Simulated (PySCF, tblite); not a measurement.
# C7H10BBr: geometry, infrared bands and NMR shifts

Aim: predict the infrared bands and NMR shifts of C7H10BBr (`CC#C[C@@H]1BCC[C@H]1Br`).

Computed with tblite 0.8.0 and PySCF 2.14.0, with density-fitted response routines of our own, on a single molecule in the gas phase. Atoms are numbered from 0 throughout.

### Step 1. The molecule as given

19 atoms, charge 0, multiplicity 1; geometry from: force field or distance geometry start.

Bonds of the start (Å): C0–C1 1.49, C1–C2 1.20, C2–C3 1.48, C3–B4 1.61, B4–C5 1.59, C5–C6 1.50, C6–C7 1.50, C7–Br8 1.96, C7–C3 1.48, C0–H9 1.08, C0–H10 1.10, C0–H11 1.11, C3–H12 1.08, B4–H13 1.20, C5–H14 1.11, C5–H15 1.12, C6–H16 1.12, C6–H17 1.11, C7–H18 1.10.

### Step 2. Optimising the geometry with GFN2-xTB

Job settings and geometry (Å):

```
{"job": {"kind": "relax", "xc": "GFN2-xTB", "basis": "xTB"}, "charge": 0, "multiplicity": 1}
C      3.492600    -0.684900     0.323900
C      2.109600    -0.362900    -0.136400
C      0.994700    -0.096200    -0.500400
C     -0.361400     0.268800    -0.965900
B     -0.857400     1.579400    -0.182900
C     -1.674300     1.027700     1.060000
C     -1.654800    -0.473200     0.976700
C     -1.319700    -0.743900    -0.456300
Br    -2.982700    -0.421600    -1.434700
H      3.737500    -1.702900     0.048800
H      4.227600    -0.001500    -0.129200
H      3.522600    -0.537900     1.423100
H     -0.404700     0.451700    -2.029800
H     -0.080600     2.492100    -0.065700
H     -1.264300     1.417600     2.012800
H     -2.722600     1.376300     0.905600
H     -2.710400    -0.810600     1.124500
H     -0.980600    -0.965500     1.705700
H     -1.080800    -1.803200    -0.657000
```

On the command line:

```sh
$ OMP_NUM_THREADS=1 python probes_run.py task.json out
```

One launch serves the whole session: the jobs run in the order shown.

Output:

```text
step      E/eV     max force
  0    -688.82126    2.637
  1    -689.07637    1.944
  2    -689.14430    5.150
  3    -689.34175    1.035
  4    -689.42011    0.989
  5    -689.47872    0.563
  6    -689.49594    0.351
  7    -689.51919    0.534
  8    -689.53694    0.565
  9    -689.55502    0.382
 10    -689.56523    0.251
 11    -689.57181    0.250
 12    -689.57623    0.238
 13    -689.57974    0.147
 14    -689.58187    0.097
 15    -689.58308    0.093
 16    -689.58396    0.090
 17    -689.58466    0.055
 18    -689.58517    0.068
 19    -689.58559    0.059
 20    -689.58598    0.058
 21    -689.58637    0.064
 22    -689.58678    0.053
 23    -689.58721    0.056
 24    -689.58761    0.052
 25    -689.58793    0.048
 26    -689.58818    0.046
 27    -689.58844    0.052
 28    -689.58875    0.059
 29    -689.58907    0.059
 30    -689.58935    0.046
 31    -689.58959    0.033
 32    -689.58986    0.045
 33    -689.59023    0.060
 34    -689.59067    0.056
 35    -689.59114    0.058
 36    -689.59164    0.059
 37    -689.59221    0.059
 38    -689.59276    0.062
 39    -689.59320    0.063
 40    -689.59355    0.054
 41    -689.59392    0.050
 42    -689.59432    0.058
 43    -689.59464    0.053
 44    -689.59482    0.028
 45    -689.59492    0.024
 46    -689.59505    0.031
 47    -689.59521    0.045
 48    -689.59535    0.039
 49    -689.59545    0.023
 50    -689.59552    0.026
 51    -689.59561    0.026
 52    -689.59572    0.036
 53    -689.59582    0.029
 54    -689.59589    0.018
 55    -689.59595    0.021
 56    -689.59601    0.019
 57    -689.59605    0.016
 58    -689.59608    0.012
 59    -689.59609    0.012
 60    -689.59611    0.011
 61    -689.59612    0.012
 62    -689.59614    0.010
```

The steps of the relaxation: (not every step is listed)

```tsv
step	energy from step 0 (eV)	largest force (eV/Å)
0	0.0000	2.6369
1	-0.2551	1.9440
2	-0.3230	5.1496
3	-0.5205	1.0346
4	-0.5988	0.9887
5	-0.6575	0.5625
6	-0.6747	0.3513
7	-0.6979	0.5343
8	-0.7157	0.5647
12	-0.7550	0.2376
16	-0.7627	0.0899
20	-0.7647	0.0580
24	-0.7663	0.0517
28	-0.7675	0.0592
32	-0.7686	0.0448
36	-0.7704	0.0588
40	-0.7723	0.0538
44	-0.7736	0.0275
48	-0.7741	0.0389
52	-0.7745	0.0361
56	-0.7747	0.0190
57	-0.7748	0.0159
58	-0.7748	0.0119
59	-0.7748	0.0121
60	-0.7748	0.0112
61	-0.7749	0.0118
62	-0.7749	0.0100
```

Close pairs (by a distance rule), those that changed most:

```tsv
bond	before (Å)	after (Å)	change (Å)
C3–C7	1.484	1.536	+0.051
C0–C1	1.493	1.447	-0.046
B4–H13	1.204	1.164	-0.040
C5–C6	1.503	1.538	+0.035
C6–H16	1.118	1.091	-0.027
C6–C7	1.496	1.522	+0.026
C2–C3	1.480	1.457	-0.022
C5–H15	1.115	1.096	-0.020
```

The final coordinates are the input of the step that follows.

### Step 3. Infrared spectrum with GFN2-xTB

Job settings and geometry (Å):

```
{"job": {"kind": "ir", "xc": "GFN2-xTB", "basis": "xTB"}, "charge": 0, "multiplicity": 1}
C      3.408992    -0.740502     0.335345
C      2.086510    -0.356794    -0.109093
C      0.999283    -0.037633    -0.503280
C     -0.339911     0.337274    -0.939292
B     -0.716039     1.599617    -0.051898
C     -1.661894     1.070818     1.086767
C     -1.616316    -0.462592     0.973059
C     -1.333860    -0.745940    -0.495290
Br    -2.997967    -0.550896    -1.538250
H      3.616400    -1.773117     0.054656
H      4.156820    -0.094228    -0.123496
H      3.479997    -0.647974     1.419203
H     -0.324286     0.456729    -2.026141
H     -0.344023     2.690236    -0.218776
H     -1.446371     1.407704     2.100762
H     -2.678059     1.419114     0.869544
H     -2.528503    -0.948492     1.322111
H     -0.776031    -0.849544     1.556470
H     -0.994545    -1.764527    -0.689535
```

Output:

```text
mode    cm-1     km/mol
  1     -16.5      0.02
  2      45.9      1.93
  3      79.6      0.16
  4     119.2      0.64
  5     172.7      2.16
  6     203.5      4.18
  7     246.5      8.18
  8     255.8      2.06
  9     295.3      3.27
 10     316.1      6.42
 11     375.3      2.65
 12     501.5      0.83
 13     596.3     14.82
 14     661.9     21.87
 15     672.5      4.23
 16     755.9     67.43
 17     820.6     41.10
 18     835.6     16.19
 19     882.1      6.28
 20     920.3      0.70
 21     946.1      9.07
 22     999.9      6.78
 23    1025.4      6.28
 24    1025.8      7.75
 25    1078.4      1.69
 26    1099.7     30.74
 27    1114.2     91.53
 28    1130.9     15.40
 29    1161.3      8.44
 30    1197.7     22.08
 31    1206.5     33.27
 32    1239.2     28.15
 33    1245.6     80.06
 34    1269.4     16.59
 35    1309.3      2.30
 36    1391.5      3.28
 37    1443.6     25.14
 38    1456.7      5.36
 39    1457.1      5.14
 40    1479.7     11.92
 41    2398.4      8.67
 42    2703.8    107.06
 43    2934.3     16.58
 44    2944.1     29.09
 45    2961.1     16.73
 46    2966.6     36.92
 47    2992.0     34.14
 48    2998.6     21.96
 49    3001.1     27.52
 50    3001.8     23.23
 51    3009.9     30.06
```

The strongest bands and the atoms that carry them (share of the mass-weighted mode):

```tsv
cm⁻¹	km/mol	atoms
756	67.4	B4 20 %, C5 16 %, H14 11 %, C7 11 %
821	41.1	H13 29 %, C3 23 %, B4 10 %
1114	91.5	B4 47 %, H13 14 %
1206	33.3	H18 69 %
1246	80.1	H12 27 %, C3 26 %
2704	107.1	H13 92 %
2967	36.9	H18 45 %, H17 43 %
2992	34.1	H16 85 %
```

### Step 4. Nuclear shieldings: PBE0/pcSseg-1

Settings changed since step 3:

```diff
@@ -1,2 +1,2 @@
-{"job": {"kind": "ir", "xc": "GFN2-xTB", "basis": "xTB"}, "charge": 0, "multiplicity": 1}
+{"job": {"kind": "nmr", "xc": "PBE0", "basis": "pcSseg-1"}, "charge": 0, "multiplicity": 1}
 C      3.408992    -0.740502     0.335345
```

With the program's defaults for keys left out, this is: GIAO PBE0/pcSseg-1 NMR shielding, non-relativistic, gas phase.

Output:

```text
coarse grid: 73496 points
cycle   1  E = -2870.6706837473  dE = -4.760e-02  |g| = 7.918e-01  |ddm| = 4.443e+00
cycle   2  E = -2870.6781474841  dE = -7.464e-03  |g| = 5.209e-01  |ddm| = 1.085e+00
cycle   3  E = -2870.7232974645  dE = -4.515e-02  |g| = 1.449e-01  |ddm| = 6.737e-01
cycle   4  E = -2870.7284432440  dE = -5.146e-03  |g| = 2.517e-02  |ddm| = 1.899e-01
cycle   5  E = -2870.7285538685  dE = -1.106e-04  |g| = 8.077e-03  |ddm| = 3.077e-02
cycle   6  E = -2870.7285676384  dE = -1.377e-05  |g| = 3.406e-03  |ddm| = 1.270e-02
cycle   7  E = -2870.7285702082  dE = -2.570e-06  |g| = 1.280e-03  |ddm| = 3.857e-03
final grid: 156464 points
cycle   8  E = -2870.7285495184  dE =  1.171e-06  |g| = 2.570e-03  |ddm| = 4.247e-03
cycle   9  E = -2870.7285434346  dE =  6.084e-06  |g| = 5.604e-03  |ddm| = 6.341e-03
cycle  10  E = -2870.7285511216  dE = -7.687e-06  |g| = 3.467e-04  |ddm| = 4.357e-03
cycle  11  E = -2870.7285511518  dE = -3.017e-08  |g| = 4.040e-05  |ddm| = 4.486e-04
cycle  12  E = -2870.7285511521  dE = -3.492e-10  |g| = 7.618e-06  |ddm| = 4.480e-05
converged SCF energy = -2870.7285511521

GIAO shielding tensors (ppm)
atom      isotropic    diamagn.    paramagn.     s11        s22        s33       span
  0 C      182.038     253.948     -71.910    173.877    174.699    197.538     23.661
  1 C       97.232     270.028    -172.796     11.622     17.458    262.614    250.992
  2 C      109.292     259.415    -150.123     14.975     35.506    277.395    262.420
  3 C      142.613     252.212    -109.598    126.901    133.211    167.728     40.827
  4 B       16.265     189.134    -172.869    -53.075    -10.996    112.866    165.940
  5 C      157.936     252.281     -94.345    142.460    154.995    176.353     33.894
  6 C      147.849     247.645     -99.796    127.334    144.502    171.711     44.377
  7 C      113.691     244.624    -130.933     88.694    116.278    136.100     47.407
  8 Br    2139.088    3123.299    -984.211   1428.556   2011.122   2977.585   1549.028
  9 H       29.714      28.596       1.118     24.297     28.149     36.697     12.400
 10 H       29.744      27.432       2.312     24.338     27.791     37.102     12.764
 11 H       29.838      30.401      -0.564     24.310     28.513     36.690     12.380
 12 H       28.282      29.635      -1.353     21.437     30.916     32.493     11.057
 13 H       24.148      29.187      -5.039     20.261     24.971     27.213      6.952
 14 H       29.803      29.806      -0.003     25.189     27.594     36.626     11.437
 15 H       29.888      29.151       0.738     23.400     30.168     36.096     12.696
 16 H       29.349      30.508      -1.159     24.868     27.940     35.240     10.371
 17 H       29.270      31.478      -2.208     25.073     27.313     35.423     10.350
 18 H       26.963      30.480      -3.517     21.334     27.038     32.516     11.182
```

It took 90 s on 1 thread of Arm Neoverse N1, shared host; peak memory 1.1 GiB.

The references, computed at this level on geometries of the same kind, shield at (ppm): 1H TMS 31.72, 13C TMS 186.9, 11B BF3·OEt2 100.1, 79Br HBr 2622. Their shielding less the atom's gives the shift. The references are single molecules in the gas phase. Atoms listed in one row are averaged.

```tsv
atoms	environment	σ (ppm)	δ (ppm)	δ scaled to CDCl3
C1	alkyne carbon	97.2	89.7	85.6
C2	alkyne carbon	109.3	77.6	73.9
C7	sp3 CH bonded to Br	113.7	73.2	54.7
C3	propargylic sp3 CH bonded to B	142.6	44.3	41.3
C6	sp3 CH2 in a ring	147.8	39.1	36.2
C5	sp3 CH2 bonded to B	157.9	29.0	26.4
C0	propargylic methyl carbon	182.0	4.9	2.9
H13	hydrogen on a boron bonded to 2 C, in a 5-membered ring	24.15	7.57	–
H18	hydrogen on an sp3 CH bonded to Br	26.96	4.75	4.59
H12	hydrogen on a propargylic sp3 CH bonded to B	28.28	3.43	3.34
H17	hydrogen on an sp3 CH2 in a ring	29.27	2.45	2.41
H16	hydrogen on an sp3 CH2 in a ring	29.35	2.37	2.34
H9, H10, H11	hydrogen on a propargylic methyl carbon	29.77	1.95	1.95
H14	hydrogen on an sp3 CH2 bonded to B	29.80	1.91	1.91
H15	hydrogen on an sp3 CH2 bonded to B	29.89	1.83	1.83
B4	boron bonded to 2 C, H, in a 5-membered ring	16.3	83.8	–
Br8	bromine bonded to C	2139	483	–
```

The scaled column applies a straight-line fit of computed shieldings to shifts measured in CDCl3, with any fitted terms for Cl, Br or S neighbours (root-mean-square error 0.16 ppm for H, 1.9 ppm for C).

Charges from the same density, by scheme (e):

```tsv
atoms	Mulliken	IAO	Hirshfeld	ESP fit
C0	-0.19	-0.44	-0.10	-0.55
C1	-0.41	-0.05	-0.05	0.20
C2	0.10	-0.07	-0.05	-0.35
C3	-0.35	-0.27	-0.09	0.11
B4	0.44	0.21	0.18	0.21
C5	-0.45	-0.42	-0.15	-0.23
C6	-0.13	-0.26	-0.08	-0.05
C7	-0.23	-0.11	0.01	-0.30
Br8	-0.15	-0.11	-0.05	-0.12
```

Mayer bond orders: C0–C1 1.25, C1–C2 2.54, C2–C3 1.06, C3–B4 0.88, B4–C5 0.99, C5–C6 1.03, C6–C7 0.98, C7–Br8 1.01, C7–C3 0.96.

Ring of atoms C3, B4, C5, C6, C7: NICS(0) -0.3, NICS(1) -4.0, NICS(1)zz -6.8 ppm (means of both faces).

### Step 5. Results

| quantity | value |
| --- | --- |
| strongest single infrared mode (GFN2-xTB) | 2704 cm⁻¹, 107 km/mol |
| zero-point energy (GFN2-xTB) | 92.8 kcal/mol |
| 13C shifts against TMS (PBE0/pcSseg-1) | 89.7, 77.6, 73.2, 44.3, 39.1, 29.0, 4.9 ppm |
| 1H shifts against TMS (PBE0/pcSseg-1, means over atoms taken as alike) | 7.57, 4.75, 3.43, 2.45, 2.37, 1.95, 1.91, 1.83 ppm |
| 11B shifts against BF3·OEt2 (PBE0/pcSseg-1) | 83.8 ppm |
| 79Br shifts against HBr (PBE0/pcSseg-1) | 483 ppm |

What this shows: Over 62 steps the energy fell by 0.775 eV; of the close pairs, C3–C7 changed most, 1.484 to 1.536 Å. The lowest mode is slightly imaginary (16i cm⁻¹), a soft motion within the noise of the Hessian, so the minimum is not strictly shown. The strongest single mode, at 2704 cm⁻¹, moves mainly H13. Unscaled tight-binding wavenumbers are off by several per cent, some by more. Its intensities can rank the bands wrongly. C7 stands next to heavy halogen, whose spin-orbit shielding this run leaves out, so the computed shift lies too far downfield, most of all for carbon beside Br or I. At PBE0/pcSseg-1: Shielding is most anisotropic at Br8 (span 1549 ppm, paramagnetic term -984 ppm). Spin-orbit coupling is left out, which matters for shieldings and couplings at and beside the heavy atoms.
